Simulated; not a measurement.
# Te2Pb (fluorite type): optical response by level, part 2 of 2

Aim: the dielectric function of Te2Pb (fluorite type) in the independent-particle picture, and how it depends on the functional. Plan: optics with PBE on 6×6×6; optics with r2SCAN on 6×6×6; optics with LDA on 6×6×6.

Plane waves, PAW; no local fields, no excitons; no spin-orbit coupling unless a run is so named. Earlier steps stand in the parts before.

## Step 4: Optics, LDA

input.yaml reads:

```yaml
crystal:
  lattice:
    - [0.0, 3.7966139176, 3.7966139176]
    - [3.7966139176, 0.0, 3.7966139176]
    - [3.7966139176, 3.7966139176, 0.0]
  atoms:
    - { symbol: Pb, position: [0.0, 0.0, 0.0] }
    - { symbol: Te, position: [0.25, 0.25, 0.25] }
    - { symbol: Te, position: [0.75, 0.75, 0.75] }
kpoints:
  mp_grid: { grid: [6, 6, 6] }
hamiltonian:
  xc: lda
scf:
  occupations: { method: fermi_dirac, width: 0.02 }
output:
  optics: { e_range: [0, 12], de: 0.05, sigma: 0.1, bands: auto }
```

Command:

```
dft run input.yaml --threads 4 --pin off --max-ram 3686MiB --backend cpu --events-out ev --progress --plain --runs-dir out
```

Log:

```text
Warning: RAYON_NUM_THREADS=4 ignored (pool sized by the plan → 4); use --threads N
Engine: dft, aarch64-unknown-linux-gnu
Pseudopotentials: kind: paw
Pseudopotential: Pb, paw, valence charge 14, recommended cutoff 420 eV (normal), Pb.paw
Pseudopotential: Te, paw, valence charge 16, recommended cutoff 420 eV (normal), Te.paw
Functional definition: SPW92
  exchange = slater_x
  correlation = pw_c
Crystal: 3 atoms, lattice volume = 109.451 Å³
Basis set: ecut = 420 eV, 2109 PW (Γ)
Bands: 28, of which v1, the nominal top of the filled ones, is band 23 counted from 1 (22 counted from 0)
Symmetry: 48 space group operations
Space group: Fm-3m (ITA 225), of the structure as read, at distance tolerance 4.8e-5 Å
k-points: 16 of 216
Non-local potential: Pb, projectors of the file, l = 0: 2, l = 1: 2, l = 2: 2, l = 3: 2
Non-local potential: Te, projectors of the file, l = 0: 2, l = 1: 2, l = 2: 2, l = 3: 2
PAW form: soft (Blöchl's): semilocal exchange-correlation on the pseudo side does not see the compensation charge
PAW frozen core: Pb, regenerated for the run's functional, and the local potential with it (the file was generated under x = pbe(κ = 0.804, μ = 0.2195149727645171), c = pbe(β = 0.06672455060314922))
PAW frozen core: Te, regenerated for the run's functional, and the local potential with it (the file was generated under x = pbe(κ = 0.804, μ = 0.2195149727645171), c = pbe(β = 0.06672455060314922))
PAW one-centre angular grid: Pb, 590 points (default); XC on 64 Gauss nodes
PAW one-centre angular grid: Te, 590 points (default); XC on 64 Gauss nodes
Initial density: superposition of atomic densities (neutral atoms: chi_scale 0, normalization atom), corrected by the library's trained network
Initial wavefunctions: pseudopotential atomic-orbital guess
Functional: x = slater, c = lda
SCF iter   1: F=—  HF=-25256.341212 eV  |F-HF|=—  |Δ(HF+E_count)|=         —  Δρ=4.73e-3  dr2=1.17e-2  ethr=1.77e-3  ⟨swp⟩=7.4  Hψ=2061  notcnv=0
preconditioner: auto → Resta (q_TF=auto, 2.361 Å⁻¹)  ε∞=3.1  [insulator: Δε(μ)=0.110 eV  Ē_g=12.436 eV  σ=0.020 eV  W_gap=0.50  n_scr=26 (ndim 8)  ℏωp=18.1 eV  f_vac=0.084  D(μ)=0.80/eV (n_scr^D=0)  ε∞_Penn≈3.1]
SCF iter   2: F=—  HF=-25256.334890 eV  |F-HF|=—  |Δ(HF+E_count)|=   6.32e-3  Δρ=2.41e-3  dr2=2.88e-3  ethr=2.54e-5  ⟨swp⟩=2.2  Hψ=823  notcnv=0  defer=6
preconditioner: auto → Kerker (q_TF=auto, 2.361 Å⁻¹)  [metal: Δε(μ)=0.117 eV  Ē_g=12.454 eV  σ=0.020 eV  W_gap=0.50  n_scr=26 (ndim 8)  ℏωp=18.1 eV  f_vac=0.085  D(μ)=0.80/eV (n_scr^D=0)]
SCF iter   3: F=—  HF=-25256.333886 eV  |F-HF|=—  |Δ(HF+E_count)|=   1.00e-3  Δρ=3.32e-4  dr2=1.65e-4  ethr=6.25e-6  ⟨swp⟩=2.5  Hψ=858  notcnv=0  defer=6
SCF iter   4: F=—  HF=-25256.333810 eV  |F-HF|=—  |Δ(HF+E_count)|=   7.67e-5  Δρ=1.26e-4  dr2=2.02e-5  ethr=3.58e-7  ⟨swp⟩=2.1  Hψ=809  notcnv=0  defer=6
SCF iter   5: F=—  HF=-25256.333806 eV  |F-HF|=—  |Δ(HF+E_count)|=   4.00e-6  Δρ=6.02e-5  dr2=3.09e-6  ethr=4.39e-8  ⟨swp⟩=2.3  Hψ=546  notcnv=0  defer=6
SCF iter   6: F=—  HF=-25256.333807 eV  |F-HF|=—  |Δ(HF+E_count)|=   8.75e-7  Δρ=1.63e-5  dr2=2.45e-7  ethr=6.72e-9  ⟨swp⟩=2.4  Hψ=808  notcnv=0  defer=6
SCF iter   7: F=—  HF=-25256.333806 eV  |F-HF|=—  |Δ(HF+E_count)|=   1.24e-7  Δρ=5.26e-6  dr2=2.73e-8  ethr=5.33e-10  ⟨swp⟩=2.3  Hψ=804  notcnv=0  defer=6
SCF iter   8: F=—  HF=-25256.333806 eV  |F-HF|=—  |Δ(HF+E_count)|=   1.54e-8  Δρ=7.55e-7  dr2=1.35e-9  ethr=5.93e-11  ⟨swp⟩=2.1  Hψ=803  notcnv=0  defer=6
SCF iter   9: F=—  HF=-25256.333806 eV  |F-HF|=—  |Δ(HF+E_count)|=  1.49e-10  Δρ=3.24e-7  dr2=2.68e-10  ethr=2.94e-12  ⟨swp⟩=3.0  Hψ=854  notcnv=0  defer=6
SCF iter  10: F=—  HF=-25256.333806 eV  |F-HF|=—  |Δ(HF+E_count)|=  8.00e-11  Δρ=1.38e-7  dr2=3.00e-11  ethr=1.00e-12  ⟨swp⟩=2.2  Hψ=523  notcnv=0  defer=6
SCF iter  11: F=-25256.333806 eV  HF=-25256.333806 eV  |F-HF|=3.64e-12  |Δ(HF+E_count)|=  1.09e-11  Δρ=2.33e-8  dr2=6.03e-13  ethr=1.00e-12  ⟨swp⟩=4.0  Hψ=1176  notcnv=0
SCF 1 converged in 11 iterations: F = -25256.333806 eV  dr2 = 6.03e-13
NSCF: frozen V_eff on 16 k-points
Optics k sum: 0 of 16 k-points
[...]
output.optics: what the bands over the 114 summed would add to eps1, eps2 and the energy-loss function is held between a lower and an upper bound (5 Lanczos steps). eps1, eps2 and their loss function (loss_summed_bands) are given on every row as the summed bands alone make them. Along an axis, on a row where the two bounds hold the loss function to about 1 % of the greater of itself and 0.5 % of |1/eps|, its cell (loss_completed) is given, with the completed eps1 and eps2 that it is formed of (a cell that is left empty reads nan in the table and null in the record). The two bounds hold it so along every axis on all 240 rows up to 12.000 eV. The run works to bound the rows up to 31.865 eV and no higher ones: a peak of the loss function over that energy may be left empty with no warning. To have the run work for it, set output.optics.bands.spectra_wanted_up_to to a higher energy. perfect_screening_sum, loss_f_sum_n_eff and, beside carriers, perfect_screening_limit are those of loss_summed_bands: over the bounded function the two sums would run over rows that are not all bounded, and lack what the bands left out lay past the top of the energy grid. Bounded is said of the bands left out alone, which are those that the basis at basis.ecutwfc holds: it says nothing of that cutoff, of the k-point mesh, of what the sum inside its cells errs by (eps2_relative_error), of the factors of all_electron_strengths, nor of how far the SCF is converged. The bands left out are taken at the k-points, and what their mean over the points' cells stands off that by is in neither bound: the run's estimate of it, which the test of a row counts in, is 0.01 % of |eps| at the most among the values given; where the mean stood off by over 0.5 % the points' spread read 0.1 to 3 times that
SCF converged after 11 iterations
Free energy (F): -25256.333806 eV
Harris-Foulkes:  -25256.333806 eV  (|F-HF|=3.64e-12)
Internal energy: -25256.332764 eV  (E = F + TS)
E sigma→0 (E₀):  -25256.333285 eV
Entropy (-TS):   -0.001043 eV (-0.348 meV/atom)
Fermi energy:    7.104730 eV
--- Per-component energies (eV) ---
  E_band       = -640.325330
  E_kinetic    = 649.488261
  E_local      = -3959.397654  (includes V_loc(G=0)·N_el)
  E_nonlocal   = -256.000696
  E_hartree    = 2182.678708
  E_xc         = -465.731796
  E_vxc        = -341.613600  (∫ρ·V_xc dr)
  E_paw        = -19120.402354  (= ΣΔE_a)
  E_vpaw       = -1098.158606  (= ΣTr[D̂ρ^β])
  E_aug_tail   = -0.000448  (compensation charges beyond the density's cutoff)
  E_ewald      = -4288.246393
  E_core_change = 1.279609  (= ΣΔE_core)
  E_smearing   = -0.001043  (= −TS)
  E_closure    = -0.000000  (closes the sum)
  Σ components = -25256.333806   (vs F -25256.333806, Δ=0.00e0)
--- Band table (eV; the first three rows and the last of 16) ---
  k-point 0: bands = ["-29.2528", "-29.2528", "-29.2528", "-29.2522", "-29.2522", "-29.2493", "-29.2493", "-29.2493", "-29.2405", "-29.2405", "-9.3011", "-9.3011", "-9.3011", "-9.2685", "-9.2685", "-4.9343", "-2.3863", "1.0401", "4.9792", "4.9792", "4.9792", "6.0475", "6.0475", "6.0475", "8.9483", "8.9483", "8.9483", "12.4271"]
  k-point 1: bands = ["-29.2526", "-29.2526", "-29.2526", "-29.2515", "-29.2515", "-29.2495", "-29.2495", "-29.2495", "-29.2413", "-29.2413", "-9.3041", "-9.2998", "-9.2998", "-9.2685", "-9.2685", "-4.7713", "-2.5132", "0.6463", "4.6882", "4.8519", "4.8519", "5.9993", "5.9993", "6.8816", "9.1369", "9.1832", "9.1832", "13.0187"]
  k-point 2: bands = ["-29.2520", "-29.2519", "-29.2519", "-29.2502", "-29.2502", "-29.2502", "-29.2493", "-29.2493", "-29.2435", "-29.2435", "-9.3105", "-9.2975", "-9.2975", "-9.2683", "-9.2683", "-4.3049", "-2.9246", "-0.0413", "4.6729", "4.6729", "4.7804", "5.8022", "5.8022", "7.2899", "9.9251", "9.9251", "10.6103", "13.3715"]
  k-point 15: bands = ["-29.2526", "-29.2516", "-29.2511", "-29.2510", "-29.2508", "-29.2505", "-29.2496", "-29.2488", "-29.2440", "-29.2420", "-9.3152", "-9.2995", "-9.2915", "-9.2703", "-9.2672", "-3.5436", "-3.1365", "-1.3096", "3.1609", "4.1305", "5.7993", "5.9975", "7.8094", "8.0278", "10.2479", "10.4572", "11.2038", "13.3788"]
```

It took 1.7 min on 4 threads of Arm Neoverse V1, shared host; peak memory 1 GiB.

From the head of optics.tsv:

```
# eps2_relative_error = 0.0012
# drude_weight_relative_error = 0.0087
# drude_damping_ev = 0e0
# drude_plasma_energy_squared_ev2(xx yy zz xy xz yz) = 29.802775 29.802775 29.802775 0.000000 0.000000 0.000000
# drude_plasma_energy_ev(xx yy zz) = 5.459192 5.459192 5.459192
# f_sum_n_eff(xx yy zz) = 48.422655 48.422655 48.422655 of n_electrons = 46.000000
# n_bands = 114
# n_bands_set_by = photon_energy
# valid_up_to_ev = 42.044864
```

The dielectric function from optics.tsv (isotropic), one row in 15 (narrow peaks fall between the rows):

```csv
E (eV),ε₂ xx,ε₁ xx
0.05,46.37,-11773.00
0.80,17.03,-62.70
1.55,4.50,-4.15
2.30,7.13,0.83
3.05,6.74,3.72
3.80,15.92,9.67
4.55,8.64,-6.48
5.30,3.76,-4.51
6.05,5.15,-1.94
6.80,2.23,-2.52
7.55,1.72,-1.27
8.30,1.97,-0.89
9.05,1.81,-0.69
9.80,1.43,-0.76
10.55,1.20,-0.36
11.30,1.68,-0.52
```

Tallest peaks of ε₂: 92.2 at 0.15 eV, 72.4 at 0.50 eV, 22.9 at 4.00 eV. The bands are partly filled, so the low end hangs on the mesh and the damping.

## Step 5: Comparison

```
 level   mesh  tallest peak of ε₂     time
   PBE  6×6×6     94.0 at 0.15 eV  1.7 min
r2SCAN  6×6×6     97.0 at 0.15 eV  2.2 min
   LDA  6×6×6     92.2 at 0.15 eV  1.7 min
```

## Step 6: Results

What follows sums up all 2 parts.

| quantity | value |
| --- | --- |
| tallest peak of ε₂, PBE | 94.0 at 0.15 eV |
| tallest peak of ε₂, r2SCAN | 97.0 at 0.15 eV |
| tallest peak of ε₂, LDA | 92.2 at 0.15 eV |

In words: The bands overlap (by 1.7 to 1.8 eV on the mesh), so no ε∞ is quoted there; free carriers add a Drude term, which without damping shows in ε₁ alone. For such bands the peaks and the Drude weight on a 6×6×6 mesh aren't converged.
